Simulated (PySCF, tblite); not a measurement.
# C₄H₅BrFO radical: geometry, infrared bands and EPR parameters

What infrared bands and EPR parameters should C₄H₅BrFO radical (`C[C](O)/C=C(/F)Br`) show?

Computed with tblite 0.8.0 and PySCF 2.14.0, with density-fitted response routines of our own, on a single molecule in the gas phase. Atoms are numbered from 0 throughout.

## Step 1: The molecule as given

12 atoms, charge 0, multiplicity 2; geometry from: force field or distance geometry start.

Bonds of the start (Å): C0–C1 1.51, C1–O2 1.35, C1–C3 1.50, C3–C4 1.35, C4–F5 1.36, C4–Br6 1.91, C0–H7 1.11, C0–H8 1.11, C0–H9 1.13, O2–H10 1.00, C3–H11 1.07.

## Step 2: Relaxing the molecule with GFN2-xTB

The job: settings as JSON, then the geometry in Å.

```
{"job": {"kind": "relax", "xc": "GFN2-xTB", "basis": "xTB"}, "charge": 0, "multiplicity": 2}
C     -1.328100    -0.566200     0.487300
C     -0.436800     0.582500     0.087800
O     -1.019100     1.519700    -0.691500
C      0.681800    -0.038600    -0.697800
C      1.819800    -0.293600    -0.011900
F      2.894200    -0.854100    -0.624600
Br     1.961800     0.154800     1.842100
H     -1.490400    -1.232600    -0.379200
H     -0.745100    -1.168900     1.213200
H     -2.303000    -0.224100     0.953800
H     -0.591500     2.402400    -0.472400
H      0.557500    -0.281900    -1.732900
```

Launch:

```bash
OMP_NUM_THREADS=1 python probes_run.py task.json out
```

The driver reads the jobs from task.json and runs them one after another.

The program printed:

```text
step      E/eV     max force
  0    -649.45198    3.113
  1    -649.71876    1.926
  2    -649.82235    1.069
  3    -649.90548    0.667
  4    -649.95766    0.763
  5    -650.00552    0.798
  6    -650.05867    0.652
  7    -650.09951    0.513
  8    -650.13971    0.547
  9    -650.16764    0.487
 10    -650.18989    0.466
 11    -650.21006    0.396
 12    -650.23331    0.435
 13    -650.25793    0.460
 14    -650.28183    0.545
 15    -650.29554    0.600
 16    -650.32074    0.472
 17    -650.34619    0.611
 18    -650.39882    0.833
 19    -650.43878    0.992
 20    -650.49421    0.936
 21    -650.55656    0.904
 22    -650.60057    0.796
 23    -650.60845    1.111
 24    -650.65945    0.662
 25    -650.69390    0.527
 26    -650.74213    0.767
 27    -650.79311    0.914
 28    -650.85174    1.047
 29    -650.90343    1.416
 30    -650.94547    0.495
 31    -650.96103    0.276
 32    -650.96902    0.216
 33    -650.97714    0.187
 34    -650.98122    0.184
 35    -650.98802    0.200
 36    -650.99373    0.238
 37    -650.99936    0.255
 38    -651.00477    0.225
 39    -651.01113    0.179
 40    -651.01712    0.186
 41    -651.02173    0.160
 42    -651.02513    0.135
 43    -651.02859    0.174
 44    -651.03299    0.201
 45    -651.03795    0.198
 46    -651.04120    0.238
 47    -651.04530    0.200
 48    -651.04826    0.131
 49    -651.05172    0.123
 50    -651.05334    0.116
 51    -651.05531    0.096
 52    -651.05655    0.091
 53    -651.05759    0.095
 54    -651.05833    0.113
 55    -651.05901    0.101
 56    -651.05998    0.082
 57    -651.06112    0.071
 58    -651.06208    0.067
 59    -651.06269    0.074
 60    -651.06320    0.080
 61    -651.06388    0.073
 62    -651.06470    0.064
 63    -651.06537    0.054
 64    -651.06574    0.051
 65    -651.06599    0.054
 66    -651.06625    0.049
 67    -651.06655    0.041
 68    -651.06688    0.044
 69    -651.06727    0.061
 70    -651.06780    0.080
 71    -651.06853    0.095
 72    -651.06956    0.104
 73    -651.07108    0.115
 74    -651.07355    0.163
 75    -651.07694    0.186
 76    -651.08093    0.188
 77    -651.07791    0.465
 78    -651.08508    0.219
 79    -651.08664    0.159
 80    -651.08825    0.090
 81    -651.09017    0.150
 82    -651.09186    0.126
 83    -651.09683    0.109
 84    -651.09818    0.146
 85    -651.09888    0.126
 86    -651.10024    0.113
 87    -651.10199    0.158
 88    -651.10565    0.163
 89    -651.10715    0.112
 90    -651.10783    0.082
 91    -651.10864    0.082
 92    -651.10943    0.097
 93    -651.11049    0.093
 94    -651.11118    0.068
 95    -651.11171    0.048
 96    -651.11206    0.052
 97    -651.11240    0.066
 98    -651.11289    0.063
 99    -651.11348    0.072
100    -651.11399    0.058
101    -651.11428    0.047
102    -651.11439    0.025
103    -651.11445    0.023
104    -651.11452    0.016
105    -651.11459    0.012
106    -651.11463    0.012
107    -651.11466    0.009
```

Hardware: 1 thread of Arm Neoverse V2, shared host.

The steps of the relaxation: (not every step is listed)

```
step  energy from step 0 (eV)  largest force (eV/Å)
   0                   0.0000                3.1128
   1                  -0.2668                1.9261
   2                  -0.3704                1.0692
   3                  -0.4535                0.6667
   4                  -0.5057                0.7632
   5                  -0.5535                0.7979
   6                  -0.6067                0.6522
   7                  -0.6475                0.5129
   8                  -0.6877                0.5471
  17                  -0.8942                0.6107
  26                  -1.2901                0.7666
  35                  -1.5360                0.2002
  44                  -1.5810                0.2011
  53                  -1.6056                0.0945
  62                  -1.6127                0.0640
  71                  -1.6165                0.0953
  80                  -1.6363                0.0897
  89                  -1.6552                0.1116
  98                  -1.6609                0.0631
 102                  -1.6624                0.0249
 103                  -1.6625                0.0233
 104                  -1.6625                0.0161
 105                  -1.6626                0.0121
 106                  -1.6626                0.0117
 107                  -1.6627                0.0091
```

Close pairs (by a distance rule), those that changed most:

```
  bond  before (Å)  after (Å)  change (Å)
 C1–C3       1.501      1.377      -0.125
 C0–H9       1.134      1.086      -0.047
C4–Br6       1.913      1.872      -0.041
O2–H10       1.005      0.966      -0.039
 C3–C4       1.353      1.377      +0.024
 C0–H8       1.109      1.089      -0.020
 C0–C1       1.508      1.488      -0.020
 C0–H7       1.105      1.089      -0.016
```

The final coordinates are the input of the step that follows.

## Step 3: Vibrational analysis with GFN2-xTB

The job: settings as JSON, then the geometry in Å.

```
{"job": {"kind": "ir", "xc": "GFN2-xTB", "basis": "xTB"}, "charge": 0, "multiplicity": 2}
C     -1.274257    -0.407060     0.758672
C     -0.548990     0.406841    -0.254320
O     -1.352082     1.284556    -0.906969
C      0.792167     0.337062    -0.557363
C      1.774882    -0.468982    -0.027724
F      3.031143    -0.346221    -0.498222
Br     1.653703    -1.777978     1.304921
H     -1.202994    -1.469807     0.532018
H     -0.864830    -0.250398     1.755601
H     -2.319467    -0.110959     0.751727
H     -0.856013     1.797159    -1.557946
H      1.167936     1.005101    -1.326423
```

The program printed:

```text
mode    cm-1     km/mol
  1      57.9      0.13
  2     139.2      1.22
  3     177.2      4.48
  4     193.4      0.27
  5     255.3      0.74
  6     259.6      0.00
  7     303.2     15.92
  8     394.9      5.88
  9     421.1     29.75
 10     480.2    135.79
 11     530.5      0.60
 12     610.1      1.66
 13     824.4     22.45
 14     889.1     35.27
 15    1012.7      7.43
 16    1013.0     16.11
 17    1061.1    181.87
 18    1147.7    234.22
 19    1240.5    225.72
 20    1317.6     39.45
 21    1389.2     17.21
 22    1433.9      9.76
 23    1452.9     21.29
 24    1459.2     12.05
 25    1552.7    225.71
 26    3002.2      7.65
 27    3016.8     12.22
 28    3031.3     12.56
 29    3062.6      5.16
 30    3500.9     20.18
```

The strongest bands and the atoms that carry them (share of the mass-weighted mode):

```
cm⁻¹  km/mol                       atoms
 421    29.8           C1 52 %, H10 19 %
 480   135.8  H10 72 %, O2 12 %, C1 11 %
 889    35.3   C0 32 %, C3 22 %, O2 18 %
1061   181.9   C4 50 %, F5 28 %, C3 11 %
1148   234.2           H10 67 %, O2 11 %
1240   225.7  H11 53 %, C1 17 %, C4 12 %
1318    39.5  C1 43 %, H11 17 %, C4 14 %
1553   225.7            C3 46 %, C1 39 %
```

## Step 4: g tensor and hyperfine couplings: B3LYP/def2-TZVP-core+pcH-1

Same as in step 3 but for these lines:

```diff
@@ -1,2 +1,2 @@
-{"job": {"kind": "ir", "xc": "GFN2-xTB", "basis": "xTB"}, "charge": 0, "multiplicity": 2}
+{"job": {"kind": "epr", "basis": "pcH-1"}, "charge": 0, "multiplicity": 2}
 C     -1.274257    -0.407060     0.758672
```

Level: UKS B3LYP, def2-TZVP-core on Br, pcH-1 on C F H O, non-relativistic, mean-field spin-orbit, GIAO.

The program printed:

```text
UKS, coarse grid
  cycle   1  E = -2904.50686332  |g| = 1.66e+00
  cycle   2  E = -2904.28410384  |g| = 1.11e+00
  cycle   3  E = -2904.42893293  |g| = 7.67e-01
  cycle   4  E = -2904.64264432  |g| = 1.90e-01
  cycle   5  E = -2904.65503286  |g| = 7.04e-02
  cycle   6  E = -2904.65741094  |g| = 2.30e-02
  cycle   7  E = -2904.65765196  |g| = 6.89e-03
  cycle   8  E = -2904.65769259  |g| = 3.09e-03
  cycle   9  E = -2904.65770328  |g| = 1.46e-03
  cycle  10  E = -2904.65770600  |g| = 4.61e-04
UKS, final grid
  cycle   1  E = -2904.65778673  |g| = 4.92e-04
  cycle   2  E = -2904.65778660  |g| = 7.50e-04
  cycle   3  E = -2904.65778682  |g| = 1.19e-04
  cycle   4  E = -2904.65778683  |g| = 3.74e-05
  cycle   5  E = -2904.65778683  |g| = 1.79e-05
E = -2904.65778683 Eh   <S^2> = 0.7723 (exact 0.7500)
g shifts (ppm)      1          2          3
  rmc          -226       -226       -226
  gc             -3         49         44
  oz_so       -3462       7132      11579
  total       -3690       6956      11397
hyperfine (MHz)  atom isotope    a_iso     a_fc   dipolar eigenvalues
    0   13C     -17.87     -17.87     -0.84      0.22      0.62
    1   13C      48.76      48.69    -46.33    -45.65     91.98
    2   17O     -13.38     -13.38    -43.81     20.90     22.91
    3   13C     -47.34     -47.44    -24.48      9.00     15.48
    4   13C      83.12      81.38    -57.31    -55.76    113.07
    5   19F      98.21      92.50   -161.26   -129.13    290.38
    6  79Br       6.56      13.84    -81.88    -27.56    109.44
    7    1H      50.35      50.34     -3.39     -1.45      4.84
    8    1H      50.36      50.35     -3.39     -1.45      4.84
    9    1H       1.23       1.23     -2.66     -2.50      5.16
   10    1H      -8.10      -8.11     -8.53     -5.75     14.28
   11    1H       9.78       9.76     -5.46     -1.23      6.69
```

Wall time 2.3 min (1 thread of Arm Neoverse V2, shared host); peak memory 1.3 GiB.

Principal g values 1.99863, 2.00928, 2.01372; g(iso) = 2.00721, against 2.00232 for a free electron.

Hyperfine couplings; where a row names several nuclei, a(iso) is their mean (it holds for fast rotation or exchange) and the dipolar term the largest among them:

```csv
nuclei,isotope,a(iso) (MHz),"a(iso) (G, at g = 2.0023)",largest dipolar term (MHz)
F5,19F,98.2,35.0,290.4
C4,13C,83.1,29.7,113.1
C1,13C,48.8,17.4,92.0
C3,13C,-47.3,-16.9,-24.5
"H7, H8, H9",1H,34.0,12.1,5.2
C0,13C,-17.9,-6.4,-0.8
O2,17O,-13.4,-4.8,-43.8
H11,1H,9.8,3.5,6.7
H10,1H,-8.1,-2.9,14.3
Br6,79Br,6.6,2.3,109.4
```

Mulliken spin populations:

```
atom  value (e)
  C0      -0.04
  C1       0.50
  O2       0.08
  C3      -0.22
  C4       0.57
  F5       0.04
 Br6       0.03
  H7       0.02
  H8       0.02
  H9       0.00
 H10       0.00
 H11       0.01
```

In first order the couplings over 0.8 MHz of 19F, 1H, 79Br give 128 distinct lines over 84.8 G, if the averaged nuclei exchange fast; the same motion can average rows kept apart here too.

Orbitals, density, ELF and potential are computed afterwards from the orbital file.

ELF in a plane through or near 10 of the atoms.

Ten even steps from ' ' (0.00) to '@' (1.00):
```
                                                        
                                                        
                                    ....                
                            ..==++++++++++==..          
                            --##%%++==##%%##==..        
                    ..::    ::%%**++**--%%%%++--        
            ..----::==++--    ##**==**::%%##==..        
          --@@@@@@##::==++..  ::++******::              
          ++@@@@@@@@::==++..    ::**##++..::::..        
          --@@@@@@##**@@%%==----##::%%++##%%%%**..      
            ......  --++--++%%==**%%::##****%%**..      
              ..==++**##..##%%--..++..::%%%%**==        
              ==%%%%--##==--==##@@%%::  ++**--..        
              ==##%%++%%++  ..@@@@@@##                  
              ..--++%%@@@@..  %%@@@@%%..                
                  ..**%%%%::  ..##**::                  
                    --##++                              
                                                        
                                                        
                                                        
```
The map spans 11.4 Å across and 9.9 Å up, centred on the molecule. Atoms in the plane (x, y in Å): C0 (-1.3, 0.9), C1 (-0.6, -0.4), O2 (-1.4, -1.5), C3 (0.8, -0.7), C4 (1.8, 0.2), F5 (3.1, -0.2), Br6 (1.8, 2.1), H9 (-2.3, 0.7), H10 (-1.0, -2.3), H11 (1.1, -1.7).

On the surface of density 0.002 e/bohr³ the electrostatic potential runs from -0.93 V near O2 to 2.58 V near H10.

The spin density lies nearest to C1, C4 about 32 % each; C3 9 % (beta excess); O2 8 %; Br6 7 %.

## Step 5: Outcome

| quantity | value |
| --- | --- |
| strongest single infrared mode (GFN2-xTB) | 1148 cm⁻¹, 234 km/mol |
| zero-point energy (GFN2-xTB) | 50.4 kcal/mol |
| g(iso) (B3LYP) | 2.00721 |
| ⟨S²⟩ | 0.772 (exact 0.75) |
| largest a(iso) (averaged by class) | 19F on F5, 98.2 MHz |
| potential on the surface of density 0.002 e/bohr³, 1st and 99th percentile | -0.93 V and 2.58 V |

Over 107 steps the energy fell by 1.663 eV; of the close pairs, C1–C3 changed most, 1.501 to 1.377 Å. No mode is imaginary among the 30: a minimum at this level. The strongest single mode, at 1148 cm⁻¹, moves mainly H10. Unscaled tight-binding wavenumbers are off by several per cent, some by more. Its intensities can rank the bands wrongly. The largest spin populations lie on C4 (0.57 e), C1 (0.50 e). The isotropic g lies 4.9 ppt above the free-electron value. The hyperfine terms hold no scalar relativity, which the heavier nuclei need. These values are for one conformer; the search (at its own cheap level) found 2 more, at 0.00, 1.05 kcal/mol (those within 0.05 may be mirror or relabelled copies), and measured spectra average over such forms.
